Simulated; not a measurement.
# Sn2Ru: further runs on the relaxed cell

An exercise on one series of results from a longer session: the logs are not shown, and one member is left open.

Computed with an electronic-structure code (DFT PBEsol, scalar-relativistic, plane waves, PAW, unless a step's input says otherwise).

## The structure to begin with

Symmetry: I4/mcm, No. 140, tetragonal system. The conventional cell has a = 6.356 Å, b = 6.356 Å, c = 5.712 Å, α = 90.00°, β = 90.00°, γ = 90.00°. Around Sn (site symmetry m2m) lie 4 Ru at 2.78 Å and 1 Sn at 2.92 Å. Around Ru (site symmetry 422) lie 8 Sn at 2.78 Å and 2 Ru at 2.86 Å.

Structure file:

```cif
data_structure
_symmetry_space_group_name_H-M 'P 1'
_symmetry_Int_Tables_number 1
_cell_length_a 5.3247
_cell_length_b 5.3247
_cell_length_c 5.3247
_cell_angle_alpha 106.717
_cell_angle_beta 106.717
_cell_angle_gamma 115.132
_cell_volume 115.35
loop_
_atom_site_label
_atom_site_type_symbol
_atom_site_fract_x
_atom_site_fract_y
_atom_site_fract_z
_atom_site_occupancy
Sn1 Sn 0.66269 0.16269 0.82539 1
Sn2 Sn 0.16269 0.33731 0.50000 1
Sn3 Sn 0.33731 0.83731 0.17461 1
Sn4 Sn 0.83731 0.66269 0.50000 1
Ru1 Ru 0.25000 0.25000 0.00000 1
Ru2 Ru 0.75000 0.75000 0.00000 1
```

It is the result of an earlier relaxation at this level (volume 19.23 Å³/atom; gap on the mesh: none (metal)).

The first run:

Contents of input.yaml:

```yaml
crystal:
  lattice:
    - [-3.1456789848, 3.1456789848, 2.8269235681]
    - [3.1456789848, -3.1456789848, 2.8269235681]
    - [3.1456789848, 3.1456789848, -2.8269235681]
  atoms:
    - { symbol: Sn, position: [0.6626927837, 0.1626927837, 0.8253855675] }
    - { symbol: Sn, position: [0.1626927837, 0.3373072163, 0.5] }
    - { symbol: Sn, position: [0.3373072163, 0.8373072163, 0.1746144325] }
    - { symbol: Sn, position: [0.8373072163, 0.6626927837, 0.5] }
    - { symbol: Ru, position: [0.25, 0.25, 0.0] }
    - { symbol: Ru, position: [0.75, 0.75, 0.0] }
basis:
  ecutwfc: 420
kpoints:
  mp_grid: { grid: [8, 8, 8] }
hamiltonian:
  xc: pbesol
scf:
  occupations: { method: gaussian, width: 0.1 }
output:
  forces: true
  stress: true
  eigenvalues: true
relax:
  adjacent_minimum: "off"
  f_tol: 0.01
  max_steps: 30
  cell: { stress_tol: 0.1, fix: [volume] }
```

The run is started by

```console
dft run input.yaml --threads 1 --pin off --max-ram 2560MiB --backend cpu --events-out ev --progress --plain --runs-dir out
```

Among the steps run: The cell scaled to 0.97 of its volume; Point at V/V0 = 1.03; Point at V/V0 = 0.94; Point at V/V0 = 1.06; Volume × 0.91; Point at V/V0 = 1.10; The cell scaled to 0.88 of its volume.

One table of the session follows, with a row left open; its other results are not shown here.

It belongs to the step «Equation of state». 

| volume (Å³/atom) | energy above the lowest point (meV/atom) | pressure (GPa) |
| --- | --- | --- |
| 16.919 | 152.1 | 24.02 |
| 17.495 | 80.0 | 16.32 |
| 18.072 | 33.3 | 9.88 |
| 18.649 | ? | ? |
| 19.226 | 0.0 | 0.00 |
| 19.802 | 7.0 | -3.73 |
| 20.379 | 26.3 | -6.81 |
| 21.148 | 67.2 | -10.06 |

Q: Estimate the row for volume (Å³/atom) = 18.649 from the others.

Worked estimate for «energy above the lowest point (meV/atom)». A straight line through the neighbours (18.072, 33.3) and (19.226, 0.0) gives 33.3 + (0.0 − 33.3) × (18.649 − 18.072) / (19.226 − 18.072) = 16.6; a parabola fitted to 4 rows on both sides gives 7.7.

As computed: energy above the lowest point (meV/atom): 7.8; pressure (GPa): 4.49. In «energy above the lowest point (meV/atom)» the line misses by +8.8 and the parabola by -0.1.

Wall-clock times with 6 atoms in the input, where recorded: PBEsol fixed-volume relaxation (7 runs), 71 to 87 s each; PBEsol cell relaxation, 2.8 min. They ran on one thread of Arm Neoverse V2. Each time covers all that its run computed. The hosts were shared, so the times are rough. The program was a development build.
